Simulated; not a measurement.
Runs of the program on CsLiCr2Te2S3. The structure is trigonal, space group R32 (No. 155). Conventional cell: a = 6.639 Å, b = 6.639 Å, c = 20.639 Å, α = 90.00°, β = 90.00°, γ = 120.00°. Cs (site symmetry 32) has 6 Te at 3.84 Å and 6 S at 4.04 Å and 2 Cr at 4.16 Å as nearest neighbours. Around Li (site symmetry 32) lie 3 S at 2.41 Å. Cr (site symmetry 3) is surrounded by 3 S at 2.24 Å and 1 Te at 2.45 Å. Te (site symmetry 3) is surrounded by 1 Cr at 2.45 Å. S (site symmetry 2) is surrounded by 2 Cr at 2.24 Å and 1 Li at 2.41 Å. The cell was built by a generator and needn't be a form met in nature.

```tsv
task	level	cell	k mesh	cutoff (eV)	points for each segment of the path	mesh quality	gap on the mesh (eV)	pressure (GPa)	moment (μB)	relaxed volume (Å³/atom)	largest force (eV/Å)
band structure	PBEsol	as given	5 × 5 × 5	420	10	not flagged	none	-2.1	4.00	-	0.24
relaxation of cell and atoms	r2SCAN+D4	relaxed	4 × 4 × 4	500	-	not flagged	none	0.0	4.00	27.66	-
single point	HSE03	as given	2 × 2 × 2	420	-	coarse	none	-	4.00	-	(a)
relaxation of cell and atoms	PBE+D4	relaxed	4 × 4 × 4	420	-	not flagged	none	0.0	4.00	(b)	-
relaxation of cell and atoms	BLYP	relaxed	4 × 4 × 4	420	-	not flagged	none	0.0	4.00	38.37	-
```

Alike in all rows: potentials or basis built-in PAW; spin collinear, ferromagnetic start; smearing fermi-dirac 0.05 eV.

**Question.** Estimate the missing entries.

**Answer.** (a) 0.32; (b) 26.47.

Caveats: some runs use coarse meshes; only a ferromagnetic start was run, and an antiferromagnetic order may lie lower in energy; the PAW data sets come from PBE, with cores solved anew for the run's functional, which leaves a small shift of forces and pressure (some runs); the plane-wave basis is chosen anew once the cell has moved, so the energies of steps on either side of that aren't comparable (some runs); the magnetic or orbital state may not be the lowest (some runs); pairwise dispersion overbinds metals, which lowers pressure and volume (some runs); the potentials were made for another functional, which shifts forces and pressure (some runs); the volume moved by over 15 % (some runs).

A k mesh can miss the band edges, and the runs leave out spin-orbit coupling on Cs, Te.

A gap of «none» marks a metal or a gap under the smearing width.

Not every run made on this cell is shown here.

Wall-clock times with 9 atoms in the input: HSE03 single point, 22 s; PBEsol band structure, 29 s; PBE+D4 cell relaxation, 40 s; BLYP cell relaxation, 77 s; r2SCAN+D4 cell relaxation, 2.4 min. They ran on 8 threads of various AMD EPYC and Intel Xeon processors. Launch command: `dft run input.yaml --threads 8 --pin off --max-ram 20480MiB --backend cpu --events-out ev --progress --plain --runs-dir out`. This isn't a like-for-like benchmark. The hosts were shared, and the program was a development build.
